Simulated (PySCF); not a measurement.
# C6H6MnN6 (+2): ligand-field states, spin distribution

Aim: compute the ligand-field states, spin distribution of C6H6MnN6 (+2).

Computed with PySCF 2.14.0 and routines of our own; the level stands in each step. Atoms count from 0.

## 1. The starting structure

19 atoms, charge 2, states of the metal's open shell are computed; geometry from: model start, shaken.

## 2. Geometry optimisation at PBE0-D3(BJ)/def2-SVP

The job: settings as JSON, then the geometry in Å.

```
{"job": {"xc": "PBE0", "basis": "def2-SVP", "d3": "d3bj", "grid": 1, "maxiter": 45, "solvent": "water", "kind": "geom"}, "charge": 2, "metal": "Mn", "open_shell": "d5"}
Mn     0.000020     0.004480    -0.004110
C     -0.013360    -0.006820     2.035130
N      0.000900     0.020100     3.202620
H     -0.009310     0.007350     4.225350
C      0.001580    -0.013960    -2.050440
N      0.010430    -0.020160    -3.216860
H     -0.028520    -0.019340    -4.247630
C      2.046470    -0.019010     0.004070
N      3.212350    -0.002800    -0.037750
H      4.211920    -0.000730     0.001700
C     -2.072950    -0.007170    -0.014680
N     -3.222130     0.015910    -0.012110
H     -4.220490     0.013270    -0.008750
C     -0.001680     2.051660     0.000960
N     -0.018380     3.211140     0.020380
H     -0.023210     4.232890     0.001790
C     -0.009620    -2.019990     0.011430
N     -0.017990    -3.208880     0.008650
H     -0.002830    -4.209760    -0.001000
```

Command:

```
OMP_NUM_THREADS=1 python lf_run.py task.json out
```

This one command runs all jobs of the session in turn.

What it wrote:

```text
step   0  E = -1709.89952550  max force = 0.077708
step   1  E = -1709.91377219  max force = 0.015997
step   2  E = -1709.91497686  max force = 0.021581
step   3  E = -1709.91750926  max force = 0.007254
step   4  E = -1709.91748847  max force = 0.003922
step   5  E = -1709.91802579  max force = 0.001548
step   6  E = -1709.91805689  max force = 0.001180
step   7  E = -1709.91810286  max force = 0.000655
step   8  E = -1709.91811529  max force = 0.000418
optimisation converged
```

Run time: 25 min. Hardware: 1 thread of Arm Neoverse V1, shared host; peak memory 1.8 GiB.

Step by step:

| step | energy from step 0 (eV) | largest force component (eV/Å) |
| --- | --- | --- |
| 0 | 0.0000 | 3.9959 |
| 1 | -0.3877 | 0.8226 |
| 2 | -0.4205 | 1.1097 |
| 3 | -0.4894 | 0.3730 |
| 4 | -0.4888 | 0.2017 |
| 5 | -0.5034 | 0.0796 |
| 6 | -0.5043 | 0.0607 |
| 7 | -0.5055 | 0.0337 |
| 8 | -0.5059 | 0.0215 |

Close pairs (by a distance rule), those that changed most:

| bond | before (Å) | after (Å) | change (Å) |
| --- | --- | --- | --- |
| Mn0–C10 | 2.073 | 1.944 | -0.129 |
| Mn0–C7 | 2.047 | 1.943 | -0.103 |
| Mn0–C13 | 2.047 | 1.944 | -0.103 |
| Mn0–C4 | 2.046 | 1.944 | -0.102 |
| Mn0–C1 | 2.039 | 1.944 | -0.096 |
| Mn0–C16 | 2.025 | 1.945 | -0.080 |
| C16–N17 | 1.189 | 1.158 | -0.031 |
| N5–H6 | 1.032 | 1.013 | -0.019 |

The end geometry:

| atom | x (Å) | y (Å) | z (Å) |
| --- | --- | --- | --- |
| Mn0 | -0.0048 | 0.0039 | -0.0001 |
| C1 | -0.0556 | -0.0410 | 1.9425 |
| N2 | -0.0856 | -0.0662 | 3.0995 |
| H3 | -0.1165 | -0.0964 | 4.1113 |
| C4 | 0.0423 | 0.0451 | -1.9434 |
| N5 | 0.0704 | 0.0688 | -3.1005 |
| H6 | 0.0929 | 0.0937 | -4.1126 |
| C7 | 1.9370 | -0.0466 | -0.0513 |
| N8 | 3.0938 | -0.0764 | -0.0899 |
| H9 | 4.1055 | -0.1097 | -0.1171 |
| C10 | -1.9480 | 0.0501 | 0.0430 |
| N11 | -3.1051 | 0.0790 | 0.0672 |
| H12 | -4.1172 | 0.1029 | 0.0908 |
| C13 | -0.0538 | 1.9470 | -0.0560 |
| N14 | -0.0868 | 3.1037 | -0.0882 |
| H15 | -0.1158 | 4.1153 | -0.1244 |
| C16 | 0.0396 | -1.9397 | 0.0528 |
| N17 | 0.0627 | -3.0967 | 0.0832 |
| H18 | 0.0882 | -4.1088 | 0.1117 |

| at the end point | value |
| --- | --- |
| point group (found at 0.08 Å tolerance) | D3d |
| rotational constants (GHz, main isotopes) | 0.657, 0.657, 0.611 |
| ⟨S²⟩ | 0.766 |

## 3. Ligand-field states: state-averaged CASSCF in water

The job: settings as JSON, then the geometry in Å.

```
{"job": {"kind": "lf", "basis": {"metal": "x2c-TZVPall", "ligand": "x2c-SVPall"}, "nevpt": true, "solvent": "water"}, "charge": 2, "metal": "Mn", "open_shell": "d5"}
Mn     0.000000     0.000000     0.000000
C     -0.048099     1.942925    -0.048099
N     -0.077021     3.099885    -0.077021
H     -0.105009     4.111797    -0.105009
C      0.048099    -1.942925     0.048099
N      0.077021    -3.099885     0.077021
H      0.105009    -4.111797     0.105009
C     -0.048099    -0.048099     1.942925
N     -0.077021    -0.077021     3.099885
H     -0.105009    -0.105009     4.111797
C      0.048099     0.048099    -1.942925
N      0.077021     0.077021    -3.099885
H      0.105009     0.105009    -4.111797
C      1.942925    -0.048099    -0.048099
N      3.099885    -0.077021    -0.077021
H      4.111797    -0.105009    -0.105009
C     -1.942925     0.048099     0.048099
N     -3.099885     0.077021     0.077021
H     -4.111797     0.105009     0.105009
```

Method: state-averaged CASSCF of the metal d shell, SC-NEVPT2 on the averaged canonical orbitals, state-interaction spin-orbit coupling.

What it wrote:

```text
basis functions 246, electrons 107, active (5e, 5o)
stage 1: DIIS on the effective Fock matrix, level shift 0.30
cycle   1  E = -1711.4661314223  dE = -1.711e+03  max|g| = 1.040e+00
cycle   2  E = -1711.2625330847  dE =  2.036e-01  max|g| = 1.355e+00
cycle   3  E = -1710.9174789023  dE =  3.451e-01  max|g| = 1.695e+00
cycle   4  E = -1713.5107618225  dE = -2.593e+00  max|g| = 2.631e-01
cycle   5  E = -1713.7300153550  dE = -2.193e-01  max|g| = 1.782e-01
cycle   6  E = -1713.7979733453  dE = -6.796e-02  max|g| = 9.120e-02
cycle   7  E = -1713.8208400365  dE = -2.287e-02  max|g| = 3.610e-02
cycle   8  E = -1713.8264348176  dE = -5.595e-03  max|g| = 2.822e-02
cycle   9  E = -1713.8286331484  dE = -2.198e-03  max|g| = 2.010e-02
cycle  10  E = -1713.8294547246  dE = -8.216e-04  max|g| = 6.054e-03
cycle  11  E = -1713.8295767701  dE = -1.220e-04  max|g| = 4.039e-03
cycle  12  E = -1713.8296078341  dE = -3.106e-05  max|g| = 1.910e-03
cycle  13  E = -1713.8296120090  dE = -4.175e-06  max|g| = 1.454e-03
cycle  14  E = -1713.8296138019  dE = -1.793e-06  max|g| = 7.772e-04
cycle  15  E = -1713.8296144125  dE = -6.106e-07  max|g| = 4.685e-04
cycle  16  E = -1713.8296145994  dE = -1.869e-07  max|g| = 2.389e-04
cycle  17  E = -1713.8296146556  dE = -5.617e-08  max|g| = 1.438e-04
cycle  18  E = -1713.8296146744  dE = -1.884e-08  max|g| = 7.080e-05
cycle  19  E = -1713.8296146779  dE = -3.486e-09  max|g| = 3.613e-05
cycle  20  E = -1713.8296146789  dE = -1.039e-09  max|g| = 2.209e-05
cycle  21  E = -1713.8296146792  dE = -3.174e-10  max|g| = 1.209e-05
cycle  22  E = -1713.8296146793  dE = -1.064e-10  max|g| = 4.930e-06
converged average energy = -1713.8296146793

 mult deg   label        CASSCF/cm-1   NEVPT2/cm-1
   2   1   2A1g                0.0           0.0
   2   2   2Eg              1096.3        1530.4
   4   1   4A2g            11776.7       23834.1
   4   2   4Eg             12223.8       24414.6
   4   1   4A1g            18839.9       29670.1
   4   2   4Eg             18897.7       29975.3
   2   1   2A2g            23218.0       34795.9
   2   1   2A2g            23655.2       35299.5
   2   2   2Eg             23876.1       35644.4
   2   2   2Eg             25626.6       36798.3
   6   1   6A1g            11935.8       36837.5
   2   1   2A1g            26250.0       37513.9
   2   2   2Eg             27836.4       38649.1
   2   2   2Eg             33952.9       43767.1
   2   1   2A2g            34012.1       43970.5
   2   2   2Eg             37041.4       45502.8
   2   1   2A1g            37227.5       45690.7
   2   1   2A1g            39598.6       48806.2
   2   2   2Eg             43368.6       56849.6
   4   1   4A1g            36451.6       58704.0
   4   2   4Eg             37049.8       58872.4
   4   1   4A1g            39166.2       59946.1
   4   2   4Eg             39395.5       60052.7
   4   2   4Eg             43510.3       63680.8
   4   2   4Eg             49983.4       68386.6
   4   1   4A2g            50620.9       68731.8
   2   1   2A1g            48370.1       69021.9
   2   1   2A1g            49921.8       69967.7
   2   2   2Eg             50040.1       70107.7
   2   2   2Eg             53446.6       70874.5
   2   1   2A1g            55416.5       73961.1
   4   1   4A2g            56526.6       74225.3
   2   2   2Eg             55905.2       74477.8
   2   2   2Eg             56052.3       74563.7
   2   1   2A2g            55927.8       74607.8
   2   2   2Eg             58772.1       76923.1
   2   1   2A2g            58521.8       76976.1
   2   1   2A2g            59309.5       77272.9
   2   2   2Eg             62820.5       78801.3
   2   1   2A1g            62399.8       78892.9
   2   2   2Eg             64505.0       81640.3
   2   1   2A2g            65455.5       82499.7
   2   1   2A1g            68405.3       85414.3
   2   2   2Eg             69000.4       85850.0
   2   2   2Eg             74535.6       88200.1
   4   1   4A2g            70247.6       97326.6
   4   2   4Eg             70759.1       97586.6
   2   2   2Eg             86626.8      102672.2
   2   1   2A2g            86139.2      102841.6
   4   2   4Eg             77802.6      103426.8
   4   1   4A1g            77937.2      103619.1
   2   1   2A2g            80174.2      104142.9
   2   2   2Eg             84578.7      104497.5
   2   1   2A1g            85228.7      105052.9
   2   2   2Eg             80840.7      105361.1
   2   1   2A2g            81413.4      106595.5
   2   1   2A1g            93421.2      108570.6
   2   2   2Eg             92264.8      108968.2
   2   2   2Eg             88286.0      110369.8
   2   2   2Eg             94197.6      117149.5

spin-orbit levels / cm-1
      0.00  x2  2A1g 0.97
   1456.57  x2  2Eg 0.97
   1711.70  x2  2Eg 1.00
  23864.99  x2  4A2g 0.99
  23866.09  x2  4A2g 0.99
  24403.19  x2  4Eg 1.00
  24437.15  x2  4Eg 0.99
  24469.70  x2  4Eg 0.99
  24502.47  x2  4Eg 1.00
  29707.34  x2  4A1g 0.98
  29711.41  x2  4A1g 0.99
  30002.63  x2  4Eg 1.00
  30016.40  x2  4Eg 0.99
  30026.21  x2  4Eg 0.99
  30033.38  x2  4Eg 0.99
  34836.83  x2  2A2g 0.99
  35317.29  x2  2A2g 0.95 2Eg 0.04
  35604.67  x2  2Eg 0.99
  35770.28  x2  2Eg 0.95 2A2g 0.04
  36827.56  x2  2Eg 1.00
  36871.26  x2  2Eg 0.99
  36894.32  x2  6A1g 1.00
  36894.47  x2  6A1g 1.00
  36894.49  x2  6A1g 1.00
  37562.79  x2  2A1g 1.00
  38692.62  x2  2Eg 1.00
  38706.23  x2  2Eg 1.00
  43767.75  x2  2Eg 0.99
  43837.67  x2  2Eg 1.00
  44006.35  x2  2A2g 0.99
```

It took 47 s on 1 thread of Arm Neoverse V1, shared host; peak memory 1.2 GiB.

Warnings kept with the result: strongly covalent, metal-shell active space is small for this complex.

In short:

| quantity | value |
| --- | --- |
| spin-orbit constant ζ | 283 cm⁻¹ |

Powder susceptibility:

| T (K) | χT (cm³ K/mol) | μ(eff) |
| --- | --- | --- |
| 2 | 0.484 | 1.97 |
| 5 | 0.485 | 1.97 |
| 10 | 0.487 | 1.97 |
| 20 | 0.490 | 1.98 |
| 30 | 0.494 | 1.99 |
| 50 | 0.502 | 2.00 |
| 75 | 0.511 | 2.02 |
| 100 | 0.520 | 2.04 |
| 150 | 0.539 | 2.08 |
| 200 | 0.558 | 2.11 |
| 250 | 0.576 | 2.15 |
| 300 | 0.595 | 2.18 |

Orbitals, density, ELF and potential are computed afterwards from the orbital file.

The spin density lies nearest to Mn0 85 %.

## 4. Spin distribution: unrestricted DFT, spin states

The job, as its differences from that of step 3:

```diff
@@ -1,2 +1,2 @@
-{"job": {"kind": "lf", "basis": {"metal": "x2c-TZVPall", "ligand": "x2c-SVPall"}, "nevpt": true, "solvent": "water"}, "charge": 2, "metal": "Mn", "open_shell": "d5"}
+{"job": {"kind": "spin", "xc": "TPSSh"}, "charge": 2, "metal": "Mn", "open_shell": "d5"}
 Mn     0.000000     0.000000     0.000000
```

Level: unrestricted DFT energies of the spin multiplicities at one geometry, beside CASSCF and NEVPT2 of the metal shell.

What it wrote:

```text
multiplicity 6
final grid: 178688 points
cycle   1  E = -1718.6214870091  dE = -7.157e-02  |g| = 1.446e-01  |ddm| = 8.950e-01
cycle   2  E = -1718.5711786128  dE =  5.031e-02  |g| = 3.625e-01  |ddm| = 4.724e-01
cycle   3  E = -1718.6305482260  dE = -5.937e-02  |g| = 9.401e-02  |ddm| = 2.938e-01
cycle   4  E = -1718.6329064388  dE = -2.358e-03  |g| = 4.696e-02  |ddm| = 8.048e-02
cycle   5  E = -1718.6335274702  dE = -6.210e-04  |g| = 4.127e-03  |ddm| = 3.416e-02
cycle   6  E = -1718.6335435138  dE = -1.604e-05  |g| = 2.866e-03  |ddm| = 7.814e-03
cycle   7  E = -1718.6335494471  dE = -5.933e-06  |g| = 5.315e-04  |ddm| = 3.947e-03
cycle   8  E = -1718.6335504300  dE = -9.829e-07  |g| = 4.203e-04  |ddm| = 2.400e-03
converged SCF energy = -1718.6335504300
multiplicity 4
final grid: 178688 points
cycle   1  E = -1718.7027802613  dE = -1.079e-01  |g| = 1.836e-01  |ddm| = 9.713e-01
cycle   2  E = -1718.4918056783  dE =  2.110e-01  |g| = 8.201e-01  |ddm| = 6.606e-01
cycle   3  E = -1718.7110762953  dE = -2.193e-01  |g| = 1.520e-01  |ddm| = 4.835e-01
cycle   4  E = -1718.7186363045  dE = -7.560e-03  |g| = 4.817e-02  |ddm| = 1.125e-01
cycle   5  E = -1718.7195297668  dE = -8.935e-04  |g| = 1.267e-02  |ddm| = 3.938e-02
cycle   6  E = -1718.7196653095  dE = -1.355e-04  |g| = 7.422e-03  |ddm| = 2.471e-02
cycle   7  E = -1718.7197323647  dE = -6.706e-05  |g| = 4.593e-03  |ddm| = 1.641e-02
cycle   8  E = -1718.7198229456  dE = -9.058e-05  |g| = 3.115e-03  |ddm| = 2.611e-02
cycle   9  E = -1718.7199144675  dE = -9.152e-05  |g| = 2.718e-03  |ddm| = 2.954e-02
cycle  10  E = -1718.7200235670  dE = -1.091e-04  |g| = 2.683e-03  |ddm| = 3.682e-02
[... 20 cycles left out ...]
cycle  31  E = -1718.7195510809  dE = -5.277e-05  |g| = 2.260e-03  |ddm| = 2.687e-02
cycle  32  E = -1718.7195575545  dE = -6.474e-06  |g| = 2.378e-03  |ddm| = 3.733e-03
cycle  33  E = -1718.7195460583  dE =  1.150e-05  |g| = 2.640e-03  |ddm| = 1.179e-02
cycle  34  E = -1718.7195556717  dE = -9.613e-06  |g| = 1.985e-03  |ddm| = 1.432e-02
cycle  35  E = -1718.7194605290  dE =  9.514e-05  |g| = 1.996e-03  |ddm| = 5.542e-02
cycle  36  E = -1718.7193885735  dE =  7.196e-05  |g| = 2.984e-03  |ddm| = 5.018e-02
cycle  37  E = -1718.7192850271  dE =  1.035e-04  |g| = 3.440e-03  |ddm| = 1.332e-01
cycle  38  E = -1718.7192814828  dE =  3.544e-06  |g| = 3.541e-03  |ddm| = 1.572e-02
cycle  39  E = -1718.7193074181  dE = -2.594e-05  |g| = 1.400e-03  |ddm| = 5.612e-02
cycle  40  E = -1718.7192793781  dE =  2.804e-05  |g| = 4.310e-03  |ddm| = 5.618e-02
SCF not converged, last energy = -1718.7192793781
restart with level shift 0.25
final grid: 178688 points
cycle   1  E = -1718.6922881986  dE = -9.743e-02  |g| = 1.575e-01  |ddm| = 7.999e-01
cycle   2  E = -1718.6829644963  dE =  9.324e-03  |g| = 3.486e-01  |ddm| = 3.228e-01
cycle   3  E = -1718.7118885936  dE = -2.892e-02  |g| = 1.329e-01  |ddm| = 1.480e-01
cycle   4  E = -1718.7184916861  dE = -6.603e-03  |g| = 2.792e-02  |ddm| = 9.759e-02
cycle   5  E = -1718.7190146523  dE = -5.230e-04  |g| = 2.119e-02  |ddm| = 3.367e-02
cycle   6  E = -1718.7192740656  dE = -2.594e-04  |g| = 9.997e-03  |ddm| = 1.930e-02
cycle   7  E = -1718.7193844625  dE = -1.104e-04  |g| = 3.978e-03  |ddm| = 1.294e-02
cycle   8  E = -1718.7194396163  dE = -5.515e-05  |g| = 3.229e-03  |ddm| = 9.398e-03
cycle   9  E = -1718.7194801783  dE = -4.056e-05  |g| = 2.495e-03  |ddm| = 8.364e-03
cycle  10  E = -1718.7195138402  dE = -3.366e-05  |g| = 2.333e-03  |ddm| = 7.684e-03
...
cycle  51  E = -1718.7207400014  dE = -4.357e-05  |g| = 8.425e-03  |ddm| = 2.814e-02
cycle  52  E = -1718.7206916759  dE =  4.833e-05  |g| = 1.099e-02  |ddm| = 3.707e-02
cycle  53  E = -1718.7206865694  dE =  5.106e-06  |g| = 6.274e-03  |ddm| = 1.147e-02
cycle  54  E = -1718.7207334279  dE = -4.686e-05  |g| = 3.033e-03  |ddm| = 1.758e-02
cycle  55  E = -1718.7207519436  dE = -1.852e-05  |g| = 1.222e-02  |ddm| = 4.271e-02
cycle  56  E = -1718.7208098904  dE = -5.795e-05  |g| = 2.240e-03  |ddm| = 1.035e-02
cycle  57  E = -1718.7208286281  dE = -1.874e-05  |g| = 5.092e-03  |ddm| = 1.716e-02
cycle  58  E = -1718.7208492878  dE = -2.066e-05  |g| = 2.953e-03  |ddm| = 9.271e-03
cycle  59  E = -1718.7208482580  dE =  1.030e-06  |g| = 2.493e-03  |ddm| = 7.194e-03
cycle  60  E = -1718.7208649699  dE = -1.671e-05  |g| = 5.557e-03  |ddm| = 2.069e-02
SCF not converged, last energy = -1718.7208649699
multiplicity 2
final grid: 178688 points
cycle   1  E = -1718.7717734344  dE = -8.471e-02  |g| = 4.596e-01  |ddm| = 1.015e+00
cycle   2  E = -1716.0970420633  dE =  2.675e+00  |g| = 2.804e+00  |ddm| = 1.481e+00
cycle   3  E = -1718.8111477359  dE = -2.714e+00  |g| = 2.739e-01  |ddm| = 1.368e+00
cycle   4  E = -1718.8214991929  dE = -1.035e-02  |g| = 1.733e-01  |ddm| = 1.805e-01
cycle   5  E = -1718.8329409954  dE = -1.144e-02  |g| = 6.005e-02  |ddm| = 1.238e-01
cycle   6  E = -1718.8341177611  dE = -1.177e-03  |g| = 7.335e-03  |ddm| = 4.018e-02
cycle   7  E = -1718.8341171804  dE =  5.807e-07  |g| = 8.038e-03  |ddm| = 8.373e-03
cycle   8  E = -1718.8341363773  dE = -1.920e-05  |g| = 3.320e-04  |ddm| = 4.337e-03
cycle   9  E = -1718.8341364484  dE = -7.109e-08  |g| = 1.615e-04  |ddm| = 5.151e-04
converged SCF energy = -1718.8341364484
```

It took 14 min on 1 thread of Arm Neoverse V1, shared host; peak memory 1.6 GiB.

Why it failed: The job runs 4 SCFs, and not all converged: the worst ends at a gradient of 5.6e-03 after 60 cycles. Numbers from the part that failed are no properties of the molecule.

## 5. Spin distribution: unrestricted DFT, spin states

The job, as its differences from that of step 4:

```diff
@@ -1,2 +1,2 @@
-{"job": {"kind": "spin", "xc": "TPSSh"}, "charge": 2, "metal": "Mn", "open_shell": "d5"}
+{"job": {"kind": "spin", "xc": "B3LYP"}, "charge": 2, "metal": "Mn", "open_shell": "d5"}
 Mn     0.000000     0.000000     0.000000
```

With the program's defaults for keys left out, this is: unrestricted DFT energies of the spin multiplicities at one geometry, beside CASSCF and NEVPT2 of the metal shell.

What it wrote:

```text
multiplicity 6
final grid: 178688 points
cycle   1  E = -1718.5995942574  dE = -7.226e-02  |g| = 1.265e-01  |ddm| = 1.130e+00
cycle   2  E = -1718.5700127304  dE =  2.958e-02  |g| = 3.009e-01  |ddm| = 4.492e-01
cycle   3  E = -1718.6074691870  dE = -3.746e-02  |g| = 7.325e-02  |ddm| = 2.624e-01
cycle   4  E = -1718.6091867501  dE = -1.718e-03  |g| = 2.923e-02  |ddm| = 6.539e-02
cycle   5  E = -1718.6094305127  dE = -2.438e-04  |g| = 4.564e-03  |ddm| = 1.736e-02
cycle   6  E = -1718.6094543615  dE = -2.385e-05  |g| = 3.037e-03  |ddm| = 8.621e-03
cycle   7  E = -1718.6094615923  dE = -7.231e-06  |g| = 5.977e-04  |ddm| = 4.627e-03
cycle   8  E = -1718.6094627424  dE = -1.150e-06  |g| = 2.121e-04  |ddm| = 2.438e-03
cycle   9  E = -1718.6094628124  dE = -7.001e-08  |g| = 4.612e-05  |ddm| = 6.837e-04
converged SCF energy = -1718.6094628124
multiplicity 4
final grid: 178688 points
cycle   1  E = -1718.6689139832  dE = -9.870e-02  |g| = 2.134e-01  |ddm| = 1.175e+00
cycle   2  E = -1718.4409579465  dE =  2.280e-01  |g| = 8.930e-01  |ddm| = 6.976e-01
cycle   3  E = -1718.6859659320  dE = -2.450e-01  |g| = 8.505e-02  |ddm| = 5.110e-01
cycle   4  E = -1718.6883696175  dE = -2.404e-03  |g| = 4.838e-02  |ddm| = 9.867e-02
cycle   5  E = -1718.6892555748  dE = -8.860e-04  |g| = 1.716e-02  |ddm| = 3.465e-02
cycle   6  E = -1718.6894792245  dE = -2.236e-04  |g| = 8.239e-03  |ddm| = 2.310e-02
cycle   7  E = -1718.6895785688  dE = -9.934e-05  |g| = 5.138e-03  |ddm| = 1.834e-02
cycle   8  E = -1718.6896643525  dE = -8.578e-05  |g| = 3.513e-03  |ddm| = 1.804e-02
cycle   9  E = -1718.6897486318  dE = -8.428e-05  |g| = 2.661e-03  |ddm| = 1.979e-02
cycle  10  E = -1718.6898775758  dE = -1.289e-04  |g| = 2.644e-03  |ddm| = 3.217e-02
cycle  11  E = -1718.6899061680  dE = -2.859e-05  |g| = 2.630e-03  |ddm| = 7.362e-03
cycle  12  E = -1718.6899610397  dE = -5.487e-05  |g| = 2.681e-03  |ddm| = 1.452e-02
cycle  13  E = -1718.6899764688  dE = -1.543e-05  |g| = 2.678e-03  |ddm| = 4.220e-03
cycle  14  E = -1718.6899918755  dE = -1.541e-05  |g| = 2.681e-03  |ddm| = 4.103e-03
cycle  15  E = -1718.6899369277  dE =  5.495e-05  |g| = 2.673e-03  |ddm| = 1.465e-02
cycle  16  E = -1718.6898927243  dE =  4.420e-05  |g| = 2.649e-03  |ddm| = 1.239e-02
cycle  17  E = -1718.6898302112  dE =  6.251e-05  |g| = 2.633e-03  |ddm| = 1.838e-02
cycle  18  E = -1718.6897387739  dE =  9.144e-05  |g| = 2.593e-03  |ddm| = 2.816e-02
cycle  19  E = -1718.6894064463  dE =  3.323e-04  |g| = 2.852e-03  |ddm| = 1.197e-01
cycle  20  E = -1718.6893705897  dE =  3.586e-05  |g| = 1.893e-03  |ddm| = 2.561e-02
cycle  21  E = -1718.6891447555  dE =  2.258e-04  |g| = 4.030e-03  |ddm| = 1.527e-01
cycle  22  E = -1718.6891294686  dE =  1.529e-05  |g| = 4.136e-03  |ddm| = 2.160e-02
cycle  23  E = -1718.6891579703  dE = -2.850e-05  |g| = 2.478e-03  |ddm| = 2.841e-02
cycle  24  E = -1718.6890974717  dE =  6.050e-05  |g| = 7.299e-03  |ddm| = 8.431e-02
cycle  25  E = -1718.6891133515  dE = -1.588e-05  |g| = 5.002e-03  |ddm| = 1.445e-02
cycle  26  E = -1718.6891404372  dE = -2.709e-05  |g| = 9.329e-04  |ddm| = 4.302e-02
cycle  27  E = -1718.6891332082  dE =  7.229e-06  |g| = 5.567e-04  |ddm| = 1.537e-02
cycle  28  E = -1718.6891293225  dE =  3.886e-06  |g| = 5.596e-04  |ddm| = 1.477e-02
cycle  29  E = -1718.6891305258  dE = -1.203e-06  |g| = 2.940e-04  |ddm| = 4.605e-03
cycle  30  E = -1718.6891284699  dE =  2.056e-06  |g| = 1.412e-04  |ddm| = 9.721e-03
cycle  31  E = -1718.6891282345  dE =  2.354e-07  |g| = 1.293e-04  |ddm| = 1.853e-03
converged SCF energy = -1718.6891282345
multiplicity 2
final grid: 178688 points
cycle   1  E = -1718.7274317696  dE = -7.026e-02  |g| = 4.821e-01  |ddm| = 1.206e+00
cycle   2  E = -1716.4950345274  dE =  2.232e+00  |g| = 2.646e+00  |ddm| = 1.388e+00
cycle   3  E = -1718.7836936005  dE = -2.289e+00  |g| = 1.895e-01  |ddm| = 1.248e+00
cycle   4  E = -1718.7944644753  dE = -1.077e-02  |g| = 5.559e-02  |ddm| = 1.620e-01
cycle   5  E = -1718.7946652136  dE = -2.007e-04  |g| = 5.683e-02  |ddm| = 8.027e-02
cycle   6  E = -1718.7960232870  dE = -1.358e-03  |g| = 9.306e-03  |ddm| = 3.352e-02
cycle   7  E = -1718.7960573586  dE = -3.407e-05  |g| = 1.513e-03  |ddm| = 7.074e-03
cycle   8  E = -1718.7960631620  dE = -5.803e-06  |g| = 3.600e-04  |ddm| = 5.688e-03
cycle   9  E = -1718.7960633656  dE = -2.036e-07  |g| = 9.037e-05  |ddm| = 1.107e-03
converged SCF energy = -1718.7960633656
```

It took 4.1 min on 1 thread of Arm Neoverse V1, shared host; peak memory 1.4 GiB.

(Part 1 of 2 ends here.)
